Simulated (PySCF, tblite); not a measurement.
**C₄H₄FGaS: geometry, infrared bands and NMR shifts**

Aim: predict the infrared bands and NMR shifts of C₄H₄FGaS (`Fc1cs[c]([GaH2])c1`).

Programs: tblite 0.8.0 and PySCF 2.14.0, with density-fitted response routines of our own. Each step states its level of theory. These are calculated values for one molecule in the gas phase, unless marked as measured. Atoms are numbered from 0 throughout.

## 1. The starting structure

11 atoms, charge 0, multiplicity 1; geometry from: force field or distance geometry start.

Bonds of the start (Å): F0–C1 1.37, C1–C2 1.34, C2–S3 1.59, S3–C4 1.75, C4–Ga5 2.17, C4–C6 1.35, C6–C1 1.38, C2–H7 1.09, Ga5–H8 1.66, Ga5–H9 1.62, C6–H10 1.08.

## 2. Relaxing the molecule with GFN2-xTB

The job: settings as JSON, then the geometry in Å.

```
{"job": {"kind": "relax", "xc": "GFN2-xTB", "basis": "xTB"}, "charge": 0, "multiplicity": 1}
F     -2.424400    -1.376300     0.863900
C     -1.578700    -0.451800     0.300400
C     -1.971800     0.676800    -0.305300
S     -0.774800     1.568100    -0.867400
C      0.421400     0.441300    -0.280200
Ga     2.585900     0.436000    -0.387800
C     -0.204100    -0.590800     0.319700
H     -2.999900     1.009500    -0.438600
H      3.345800    -0.887600    -1.046500
H      3.312300     0.614500     1.045300
H      0.293700    -1.437100     0.770500
```

Command:

```bash
$ OMP_NUM_THREADS=1 python probes_run.py task.json out
```

One launch serves the whole session: the jobs run in the order shown.

What it wrote:

```text
step      E/eV     max force
  0    -535.68467    4.531
  1    -536.00074    1.640
  2    -536.08159    1.209
  3    -536.15645    0.978
  4    -536.22255    0.890
  5    -536.26291    0.808
  6    -536.30972    0.427
  7    -536.32509    0.449
  8    -536.33335    0.309
  9    -536.33977    0.252
 10    -536.34390    0.193
 11    -536.34657    0.182
 12    -536.34904    0.140
 13    -536.35212    0.188
 14    -536.35575    0.197
 15    -536.35941    0.153
 16    -536.36259    0.145
 17    -536.36539    0.155
 18    -536.36813    0.175
 19    -536.37114    0.173
 20    -536.37479    0.194
 21    -536.37926    0.198
 22    -536.38442    0.209
 23    -536.38991    0.255
 24    -536.39561    0.246
 25    -536.40260    0.252
 26    -536.40931    0.241
 27    -536.41381    0.204
 28    -536.42042    0.166
 29    -536.42340    0.195
 30    -536.42588    0.175
 31    -536.42737    0.113
 32    -536.42844    0.102
 33    -536.42901    0.063
 34    -536.42932    0.068
 35    -536.42956    0.066
 36    -536.42979    0.047
 37    -536.43004    0.055
 38    -536.43036    0.074
 39    -536.43077    0.067
 40    -536.43112    0.044
 41    -536.43130    0.029
 42    -536.43136    0.019
 43    -536.43140    0.017
 44    -536.43143    0.015
 45    -536.43147    0.015
 46    -536.43150    0.016
 47    -536.43152    0.015
 48    -536.43156    0.017
 49    -536.43160    0.024
 50    -536.43166    0.025
 51    -536.43171    0.020
 52    -536.43179    0.024
 53    -536.43193    0.046
 54    -536.43227    0.086
 55    -536.43312    0.150
 56    -536.43401    0.221
 57    -536.43597    0.199
 58    -536.44020    0.126
 59    -536.44152    0.215
 60    -536.44564    0.204
 61    -536.44829    0.161
 62    -536.45139    0.230
 63    -536.45718    0.136
 64    -536.46487    0.122
 65    -536.46926    0.182
 66    -536.47471    0.177
 67    -536.47902    0.197
 68    -536.48627    0.199
 69    -536.48969    0.261
 70    -536.49376    0.208
 71    -536.49651    0.137
 72    -536.49912    0.162
 73    -536.50109    0.142
 74    -536.50407    0.140
 75    -536.50582    0.093
 76    -536.50678    0.107
 77    -536.50755    0.108
 78    -536.50809    0.073
 79    -536.50865    0.066
 80    -536.50916    0.061
 81    -536.50945    0.051
 82    -536.50977    0.032
 83    -536.50991    0.023
 84    -536.50998    0.019
 85    -536.51001    0.017
 86    -536.51005    0.017
 87    -536.51010    0.016
 88    -536.51018    0.023
 89    -536.51029    0.028
 90    -536.51042    0.027
 91    -536.51053    0.029
 92    -536.51062    0.032
 93    -536.51076    0.034
 94    -536.51100    0.038
 95    -536.51140    0.045
 96    -536.51183    0.037
 97    -536.51211    0.037
 98    -536.51227    0.029
 99    -536.51241    0.025
100    -536.51248    0.018
101    -536.51252    0.011
102    -536.51253    0.008
```

Along the way: (not every step is listed)

```tsv
step	energy from step 0 (eV)	largest force (eV/Å)
0	0.0000	4.5307
1	-0.3161	1.6401
2	-0.3969	1.2094
3	-0.4718	0.9781
4	-0.5379	0.8896
5	-0.5782	0.8081
6	-0.6250	0.4272
7	-0.6404	0.4489
8	-0.6487	0.3087
16	-0.6779	0.1452
24	-0.7109	0.2464
32	-0.7438	0.1017
40	-0.7464	0.0442
48	-0.7469	0.0172
56	-0.7493	0.2214
64	-0.7802	0.1218
72	-0.8144	0.1623
80	-0.8245	0.0610
88	-0.8255	0.0228
96	-0.8272	0.0367
97	-0.8274	0.0369
98	-0.8276	0.0289
99	-0.8277	0.0247
100	-0.8278	0.0179
101	-0.8279	0.0106
102	-0.8279	0.0083
```

Distances of close pairs at the start and the end, largest changes first:

```tsv
bond	before (Å)	after (Å)	change (Å)
C4–Ga5	2.167	1.990	-0.178
C2–S3	1.595	1.712	+0.118
Ga5–H8	1.662	1.569	-0.094
Ga5–H9	1.617	1.566	-0.050
F0–C1	1.374	1.342	-0.031
C1–C6	1.382	1.410	+0.029
C4–C6	1.348	1.369	+0.022
C1–C2	1.340	1.361	+0.021
```

The end geometry stands in the next job.

## 3. Harmonic vibrations with GFN2-xTB

The job: settings as JSON, then the geometry in Å.

```
{"job": {"kind": "ir", "xc": "GFN2-xTB", "basis": "xTB"}, "charge": 0, "multiplicity": 1}
F     -2.662216    -1.382339     0.468042
C     -1.661261    -0.523839     0.216678
C     -1.863805     0.791471    -0.066434
S     -0.371017     1.587263    -0.332348
C      0.538860     0.126801    -0.059347
Ga     2.518223     0.257025    -0.213094
C     -0.305582    -0.913124     0.224257
H     -2.792811     1.320032    -0.133598
H      3.441129    -0.991122     0.013522
H      3.138356     1.649412    -0.573750
H      0.025547    -1.918909     0.430108
```

What it wrote:

```text
mode    cm-1     km/mol
  1      45.2      0.79
  2      83.4      0.05
  3     114.4      0.01
  4     242.8     19.67
  5     263.0      4.45
  6     356.6     20.72
  7     397.3     43.16
  8     398.6     88.62
  9     437.6    152.97
 10     519.5     16.22
 11     575.2      1.87
 12     651.9     55.44
 13     676.0    374.67
 14     732.2     23.15
 15     806.4      8.03
 16     859.6     21.46
 17     871.1     13.78
 18     981.7     38.90
 19    1092.3     51.55
 20    1120.7      0.52
 21    1368.8    140.77
 22    1418.0     12.04
 23    1550.9     73.50
 24    1615.8    242.67
 25    1665.0    660.44
 26    3090.2      3.78
 27    3176.7      0.56
```

Hardware: 1 thread of Arm Neoverse V2, shared host.

The strongest bands and the atoms that carry them (share of the mass-weighted mode):

```tsv
cm⁻¹	km/mol	atoms
399	88.6	H8 28 %, H9 26 %
438	153.0	C4 28 %, H9 26 %, H8 26 %
652	55.4	C6 28 %, S3 26 %, C4 23 %
676	374.7	H8 46 %, H9 44 %
1369	140.8	C1 59 %, C6 21 %
1551	73.5	C1 45 %, C2 26 %, C6 14 %
1616	242.7	H8 59 %, H9 38 %
1665	660.4	H9 60 %, H8 38 %
```

## 4. NMR shieldings: PBE0/pcSseg-1

Same as in step 3 but for these lines:

```diff
@@ -1,2 +1,2 @@
-{"job": {"kind": "ir", "xc": "GFN2-xTB", "basis": "xTB"}, "charge": 0, "multiplicity": 1}
+{"job": {"kind": "nmr", "xc": "PBE0", "basis": "pcSseg-1"}, "charge": 0, "multiplicity": 1}
 F     -2.662216    -1.382339     0.468042
```

Method: GIAO PBE0/pcSseg-1 NMR shielding, non-relativistic, gas phase.

What it wrote:

```text
coarse grid: 49640 points
cycle   1  E = -2576.6703183107  dE =  6.028e-01  |g| = 1.036e+00  |ddm| = 3.549e+00
cycle   2  E = -2576.6076977101  dE =  6.262e-02  |g| = 1.226e+00  |ddm| = 1.230e+00
cycle   3  E = -2576.7658824153  dE = -1.582e-01  |g| = 9.544e-02  |ddm| = 7.784e-01
cycle   4  E = -2576.7666642429  dE = -7.818e-04  |g| = 6.495e-02  |ddm| = 1.464e-01
cycle   5  E = -2576.7677224736  dE = -1.058e-03  |g| = 1.128e-02  |ddm| = 7.218e-02
cycle   6  E = -2576.7677511343  dE = -2.866e-05  |g| = 5.090e-03  |ddm| = 1.440e-02
cycle   7  E = -2576.7677566445  dE = -5.510e-06  |g| = 8.475e-04  |ddm| = 4.999e-03
final grid: 102960 points
cycle   8  E = -2576.7677859668  dE =  3.889e-07  |g| = 1.480e-03  |ddm| = 2.300e-03
cycle   9  E = -2576.7677843939  dE =  1.573e-06  |g| = 2.822e-03  |ddm| = 4.186e-03
cycle  10  E = -2576.7677865472  dE = -2.153e-06  |g| = 1.145e-04  |ddm| = 2.805e-03
cycle  11  E = -2576.7677865503  dE = -3.102e-09  |g| = 3.436e-05  |ddm| = 1.390e-04
cycle  12  E = -2576.7677865506  dE = -3.338e-10  |g| = 5.248e-06  |ddm| = 4.071e-05
converged SCF energy = -2576.7677865506

GIAO shielding tensors (ppm)
atom      isotropic    diamagn.    paramagn.     s11        s22        s33       span
  0 F      310.632     472.156    -161.524    201.040    314.299    416.556    215.516
  1 C       17.643     251.497    -233.854    -45.148     39.333     58.744    103.891
  2 C       63.559     264.221    -200.663     -8.600     48.171    151.105    159.704
  3 S      270.154    1057.380    -787.226     95.883    297.826    416.754    320.870
  4 C       30.006     262.289    -232.283    -59.312    -11.905    161.235    220.547
  5 Ga    1236.286    2636.024   -1399.738   1046.813   1256.278   1405.767    358.954
  6 C       54.183     253.471    -199.287    -20.647     38.241    144.956    165.604
  7 H       24.527      30.331      -5.804     21.427     24.791     27.362      5.935
  8 H       25.175      26.824      -1.648     20.255     20.339     34.932     14.677
  9 H       25.363      26.903      -1.540     20.146     21.255     34.689     14.543
 10 H       24.112      31.162      -7.050     20.404     24.347     27.584      7.180
```

Run time: 21 s. Hardware: 1 thread of Arm Neoverse V2, shared host; peak memory 0.73 GiB.

Shifts follow as δ = σ(reference) − σ, with reference shieldings (ppm) from runs at the same level and on the same kind of geometry: 1H TMS 31.72, 13C TMS 186.9, 19F CFCl3 170.9, 33S CS2 504. The references are single molecules in the gas phase, so shifts against H2O, NH3, PH3, H3PO4 or CFCl3 are not on the usual liquid scales and can be off by tens of ppm. Atoms listed in one row are averaged.

```tsv
atoms	environment	σ (ppm)	δ (ppm)
C1	aromatic carbon bearing fluorine	17.6	169.3
C4	substituted aromatic carbon next to the ring sulfur	30.0	156.9
C6	aromatic CH	54.2	132.7
C2	aromatic CH next to the ring sulfur	63.6	123.4
H10	hydrogen on an aromatic CH	24.11	7.61
H7	hydrogen on an aromatic CH next to the ring sulfur	24.53	7.19
H8, H9	hydrogen on a Ga bonded to C	25.27	6.45
F0	aryl fluorine	310.6	-139.7
S3	aromatic ring sulfur	270	234
Ga5	Ga bonded to C, 2 H	1236	–
```

The run also stored atomic charges by several schemes (e):

```tsv
atoms	Mulliken	IAO	Hirshfeld	ESP fit
F0	-0.27	-0.26	-0.08	-0.18
C1	0.32	0.26	0.06	0.27
C2	-0.32	-0.37	-0.10	-0.32
S3	0.30	0.37	0.11	0.05
C4	-0.68	-0.43	-0.17	-0.32
Ga5	0.64	0.52	0.41	0.73
C6	-0.06	-0.19	-0.09	-0.17
```

Mayer bond orders: F0–C1 0.96, C1–C2 1.55, C2–S3 1.16, S3–C4 1.16, C4–Ga5 0.71, C4–C6 1.52, C6–C1 1.29.

Ring of atoms C1, C2, S3, C4, C6: NICS(0) -13.8, NICS(1) -11.5, NICS(1)zz -26.4 ppm (means of both faces).

## 5. Results

| quantity | value |
| --- | --- |
| strongest single infrared mode (GFN2-xTB) | 1665 cm⁻¹, 660 km/mol |
| zero-point energy (GFN2-xTB) | 35.9 kcal/mol |
| 13C shifts against TMS (PBE0/pcSseg-1) | 169.3, 156.9, 132.7, 123.4 ppm |
| 1H shifts against TMS (PBE0/pcSseg-1, means over atoms taken as alike) | 7.61, 7.19, 6.45 ppm |
| 19F shifts against CFCl3 (PBE0/pcSseg-1) | -139.7 ppm |
| 33S shifts against CS2 (PBE0/pcSseg-1) | 234 ppm |
| shieldings of Ga (PBE0/pcSseg-1) | Ga5 1236.3 ppm |

Over 102 steps the energy fell by 0.828 eV; of the close pairs, C4–Ga5 changed most, 2.167 to 1.990 Å. All 27 modes are real, so the xTB geometry is a minimum. The strongest single mode, at 1665 cm⁻¹, moves mainly H9 and H8. GFN2-xTB is a fitted tight-binding method: band positions and strengths are rough. Its intensities can rank the bands wrongly. At PBE0/pcSseg-1: The widest tensor belongs to Ga5: span 359 ppm, with a paramagnetic part of -1400 ppm. NICS(1)zz of -26 ppm above the planar ring from C1 marks a diatropic (aromatic) ring current. Spin-orbit coupling is left out, which matters for shieldings and couplings at and beside the heavy atoms.
